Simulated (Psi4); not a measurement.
# Si2H4ClF (SMILES F[SiH]([SiH3])Cl) at TPSS/def2-SVP

What is the vertical ionisation energy of Si2H4ClF at TPSS/def2-SVP? 

The results are computed with Psi4 1.11.

4 further runs of the same task are left out: 4 set aside as unsound or not needed. Runs told in other sessions of the task aren't counted.

### 1 Starting point

Si2H4ClF: 8 atoms, total charge 0, spin state singlet. SMILES: `F[SiH]([SiH3])Cl`. The shape is that of a PBE0-D4/def2-TZVP optimisation.

Bond lengths: F1–Si2 1.597 Å, Si2–Si3 2.339 Å, Si2–Cl4 2.049 Å, Si2–H5 1.481 Å, Si3–H6 1.487 Å, Si3–H7 1.486 Å, Si3–H8 1.485 Å. Some angles: F1–Si2–Si3 109.8°, F1–Si2–Cl4 107.9°, Si3–Si2–Cl4 109.0°, F1–Si2–H5 107.2°, Si3–Si2–H5 115.4°, Cl4–Si2–H5 107.3°, Si2–Si3–H6 110.0°, Si2–Si3–H7 108.3°, Si2–Si3–H8 109.2°, H6–Si3–H7 109.5°.

### 2 The energy at TPSS/def2-SVP

File input.inp:

```
memory 1600 MB

molecule {
  0 1
  F     -1.329000     1.796800     0.161200
  Si    -0.382900     0.812800    -0.667700
  Si     0.539000    -0.793000     0.761300
  Cl    -1.534100    -0.130100    -2.075900
  H      0.596600     1.655400    -1.392300
  H      1.355700    -0.131100     1.812300
  H      1.403500    -1.693800    -0.044400
  H     -0.556600    -1.574100     1.389600
  symmetry c1
}

set {
  puream               true
  scf_type             pk
  dft_radial_points    99
  dft_spherical_points 590
  d_convergence        0.0001
  e_convergence        0.0001
}

energy('tpss/def2-SVP')
```

Command:

```bash
$ psi4 -i input.inp -o input.out -n 1
```

input.out:

```text
[...]
  Running in c1 symmetry.
[...]
  Nuclear repulsion =  276.204993495700592
[...]
  Multiplicity = 1
[...]
  Nalpha       = 29
  Nbeta        = 29
[...]
    Number of basis functions: 88
[...]
   @RKS iter   1: -1141.12246983141586   -2.65840e-01   4.76017e-03 DIIS/ADIIS
[...]
   @RKS iter   6: -1141.20194226845865   -8.00797e-06   1.80627e-05 DIIS
[...]
    Orbital Energies [Eh]
    ---------------------
    Doubly Occupied:
       1A   -100.972610     2A    -65.740963     3A    -65.676012
       4A    -24.420219     5A     -9.248130     6A     -7.032256
       7A     -7.025853     8A     -7.025287     9A     -5.181733
      10A     -5.126249    11A     -3.563077    12A     -3.560668
      13A     -3.557233    14A     -3.504527    15A     -3.504096
      16A     -3.504019    17A     -1.100034    18A     -0.776445
      19A     -0.535125    20A     -0.487066    21A     -0.416854
      22A     -0.407384    23A     -0.394992    24A     -0.346119
      25A     -0.338453    26A     -0.332974    27A     -0.316752
      28A     -0.302290    29A     -0.267192
[...]
  @RKS Final Energy: -1141.20194226845865
   => Energetics <=
    Nuclear Repulsion Energy =            276.2049934957005917
    One-Electron Energy =               -2129.5020707903440780
    Two-Electron Energy =                 794.2797339919804926
    DFT Exchange-Correlation Energy =     -82.1845989657956153
    Empirical Dispersion Energy =           0.0000000000000000
    VV10 Nonlocal Energy =                  0.0000000000000000
    Total Energy =                      -1141.2019422684586516
[...]
 Multipole Moments:
 ------------------------------------------------------------------------------------
     Multipole            Electronic (a.u.)      Nuclear  (a.u.)        Total (a.u.)
 ------------------------------------------------------------------------------------
 L = 1.  Multiply by 2.5417464519 to convert [e a0] to [Debye]
 Dipole X            :         -5.9823438            6.5030866            0.5207428
 Dipole Y            :          3.5403958           -3.6919599           -0.1515641
 Dipole Z            :         -4.3378427            4.5109509            0.1731082
 Magnitude           :                                                    0.5693077
[...]
```

Wall time 14 s (1 thread of Intel Xeon 6975P-C (Granite Rapids), shared host); peak memory 1 GiB.

### 3 The doublet cation

File calc.in:

```
memory 1600 MB

molecule geom {
  1 2
  F     -1.329000     1.796800     0.161200
  Si    -0.382900     0.812800    -0.667700
  Si     0.539000    -0.793000     0.761300
  Cl    -1.534100    -0.130100    -2.075900
  H      0.596600     1.655400    -1.392300
  H      1.355700    -0.131100     1.812300
  H      1.403500    -1.693800    -0.044400
  H     -0.556600    -1.574100     1.389600
  symmetry c1
}

set globals {
  reference            uks
  puream               true
  scf_type             pk
  dft_radial_points    99
  dft_spherical_points 590
  d_convergence        0.0001
  e_convergence        0.0001
  maxiter              100
}

e, wfn = energy("tpss/def2-SVP", return_wfn=True)
print_variables()
```

Command:

```bash
$ psi4 calc.in calc.out -n 1
```

calc.out:

```text
[...]
  Running in c1 symmetry.
[...]
  Nuclear repulsion =  276.204993495700592
[...]
  Multiplicity = 2
[...]
  Nalpha       = 29
  Nbeta        = 28
[...]
    Number of basis functions: 88
[...]
   @UKS iter   1: -1140.70963898790751    1.46991e-01   4.79343e-03 ADIIS/DIIS
[...]
   @UKS iter   8: -1140.82776805920525   -2.50692e-05   2.31711e-05 DIIS
[...]
   @S^2 Observed:                7.532709425E-01
[...]
    Orbital Energies [Eh]
    ---------------------
    Alpha Occupied:
       1A   -101.222419     2A    -65.983644     3A    -65.904943
       4A    -24.642342     5A     -9.496280     6A     -7.280632
       7A     -7.277157     8A     -7.271734     9A     -5.424946
      10A     -5.355059    11A     -3.805064    12A     -3.804498
      13A     -3.801465    14A     -3.738290    15A     -3.730659
      16A     -3.730576    17A     -1.317766    18A     -1.016302
      19A     -0.769754    20A     -0.703911    21A     -0.640258
      22A     -0.628188    23A     -0.614360    24A     -0.571090
      25A     -0.555233    26A     -0.539664    27A     -0.538433
      28A     -0.526016    29A     -0.514392
    Alpha Virtual:
[...]
  @UKS Final Energy: -1140.82776805920525
   => Energetics <=
    Nuclear Repulsion Energy =            276.2049934957005917
    One-Electron Energy =               -2116.1675572287772411
    Two-Electron Energy =                 780.9600861669589449
    DFT Exchange-Correlation Energy =     -81.8252904930875502
    Empirical Dispersion Energy =           0.0000000000000000
    VV10 Nonlocal Energy =                  0.0000000000000000
    Total Energy =                      -1140.8277680592052548
  UHF NO Occupations:
  HONO-2 :   27  A 1.9994841
  HONO-1 :   28  A 1.9991612
[...]
 Multipole Moments:
 ------------------------------------------------------------------------------------
     Multipole            Electronic (a.u.)      Nuclear  (a.u.)        Total (a.u.)
 ------------------------------------------------------------------------------------
 L = 1.  Multiply by 2.5417464519 to convert [e a0] to [Debye]
 Dipole X            :         -5.2007358            6.5030866            1.3023509
 Dipole Y            :          3.1645160           -3.6919599           -0.5274439
 Dipole Z            :         -4.1049865            4.5109509            0.4059643
 Magnitude           :                                                    1.4625737
[...]
```

It took 26 s on 1 thread of Intel Xeon 6975P-C (Granite Rapids), shared host; peak memory 1 GiB.

### 4 Results

Level: TPSS/def2-SVP.

| quantity | value |
| --- | --- |
| singlet Si2H4ClF: total energy | -1141.20194 Eh |
| singlet Si2H4ClF: dipole moment | 1.45 D |
| singlet Si2H4ClF: HOMO energy | -7.27 eV |
| singlet Si2H4ClF: LUMO energy | -0.96 eV |
| singlet Si2H4ClF: HOMO–LUMO gap | 6.31 eV |
| doublet cation: total energy | -1140.82777 Eh |
| doublet cation: HOMO energy (highest over α and β) | -14.00 eV |
| doublet cation: LUMO energy (lowest over α and β) | -13.07 eV |
| doublet cation: ⟨S²⟩ | 0.753 |
| vertical ionisation energy (to the doublet cation) | 10.182 eV |

In words: The vertical ionisation energy comes to 10.18 eV (235 kcal/mol). −ε(HOMO) before ionisation, 7.27 eV, is 2.91 eV below this ionisation energy.
